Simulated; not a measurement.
# CuMoO2: the cost of one run

Program: an electronic-structure code. Level of theory: DFT PBE+U (U_eff = 6 eV on Mo d), plane waves, PAW. These are calculated values, not measurements.

### 1 The system as given

It takes space group R-3m (No. 166, trigonal). Conventional cell: a = 3.002 Å, b = 3.002 Å, c = 16.347 Å, α = 90.00°, β = 90.00°, γ = 120.00°. Cu (site symmetry -3m) has 6 O at 2.38 Å in its first shell of neighbours. Around Mo (site symmetry -3m) lie 6 O at 2.05 Å. Around O (site symmetry 3m) lie 3 Mo at 2.05 Å and 3 Cu at 2.38 Å.

Coordinates:

```
Cu Mo O
1.0
     1.50095    0.86657    5.44901
    -1.50095    0.86657    5.44901
     0.00000   -3.46629   10.89802
Cu Mo O
2 2 4
Cartesian
  0.0000 0.0000 8.1735
  0.0000 -1.7331 13.6225
  0.0000 0.0000 0.0000
  0.0000 -1.7331 5.4490
  0.0000 0.0000 4.3598
  0.0000 0.0000 11.9873
  0.0000 -1.7331 9.8088
  0.0000 -1.7331 17.4363
```

Magnetic order typed: antiferromagnetic, doubled cell 0 0 1/2.

An earlier series on this cell reached its lowest free state from «natural orbitals of the symmetric run, filled by rank», perhaps among other starts.

### 2 Random orbitals: single harmonics, second filling

Input file input.yaml:

```yaml
crystal:
  lattice:
    - [1.50094674, 0.866572, 5.44900941]
    - [-1.50094674, 0.866572, 5.44900941]
    - [0.0, -3.466288, 10.89801882]
  atoms:
    - { symbol: Cu, position: [0.5, 0.5, 0.25] }
    - { symbol: Mo, position: [0.0, 0.0, 0.0], spin: 1.0 }
    - { symbol: O, position: [0.2667, 0.2667, 0.13335] }
    - { symbol: O, position: [0.7333, 0.7333, 0.36665] }
    - { symbol: Cu, position: [0.5, 0.5, 0.75] }
    - { symbol: Mo, position: [0.0, 0.0, 0.5], spin: -1.0 }
    - { symbol: O, position: [0.2667, 0.2667, 0.63335] }
    - { symbol: O, position: [0.7333, 0.7333, 0.86665] }
basis:
  ecutwfc: 420
  ecutrho_ratio: 4
kpoints:
  mp_grid: { grid: [7, 7, 4] }
hamiltonian:
  xc: pbe
  hubbard:
    sites:
      - { site: 1, l: d, u_eff: 6.0, starting_ns: [{ spin: up, occupation_matrix: s1up }, { spin: down, occupation_matrix: s1down }] }
      - { site: 5, l: d, u_eff: 6.0, starting_ns: [{ spin: up, occupation_matrix: s5up }, { spin: down, occupation_matrix: s5down }] }
    occupation_matrices:
      s1up:
        matrix:
          - [0.97, 0.0, 0.0, 0.0, 0.0]
          - [0.0, 0.02, 0.0, 0.0, 0.0]
          - [0.0, 0.0, 0.02, 0.0, 0.0]
          - [0.0, 0.0, 0.0, 0.97, 0.0]
          - [0.0, 0.0, 0.0, 0.0, 0.02]
      s1down:
        matrix:
          - [0.97, 0.0, 0.0, 0.0, 0.0]
          - [0.0, 0.02, 0.0, 0.0, 0.0]
          - [0.0, 0.0, 0.02, 0.0, 0.0]
          - [0.0, 0.0, 0.0, 0.02, 0.0]
          - [0.0, 0.0, 0.0, 0.0, 0.02]
      s5up:
        matrix:
          - [0.97, 0.0, 0.0, 0.0, 0.0]
          - [0.0, 0.02, 0.0, 0.0, 0.0]
          - [0.0, 0.0, 0.02, 0.0, 0.0]
          - [0.0, 0.0, 0.0, 0.02, 0.0]
          - [0.0, 0.0, 0.0, 0.0, 0.02]
      s5down:
        matrix:
          - [0.97, 0.0, 0.0, 0.0, 0.0]
          - [0.0, 0.02, 0.0, 0.0, 0.0]
          - [0.0, 0.0, 0.02, 0.0, 0.0]
          - [0.0, 0.0, 0.0, 0.02, 0.0]
          - [0.0, 0.0, 0.0, 0.0, 0.97]
    ns_hold: { iters: 12 }
scf:
  occupations: { method: gaussian, width: 0.05 }
  lower_state_search: "off"
  max_iter: 150
output:
  forces: true
  stress: true
  eigenvalues: true
  populations: true
  hubbard: { sites: [{ site: 1, l: d }, { site: 5, l: d }] }
magnetization:
  spin_polarized: true
```

The typed matrices put 0.97 on the chosen orbitals and 0.02 on the others, and are held for 12 cycles.

Started as:

```
dft run input.yaml --threads 4 --pin off --max-ram 6144MiB --backend cpu --events-out ev --progress --plain --runs-dir out
```

Q: Estimate wall time and peak memory on 4 threads of Arm Neoverse V2, shared host.

About 48 s, with a peak of 0.85 GiB.
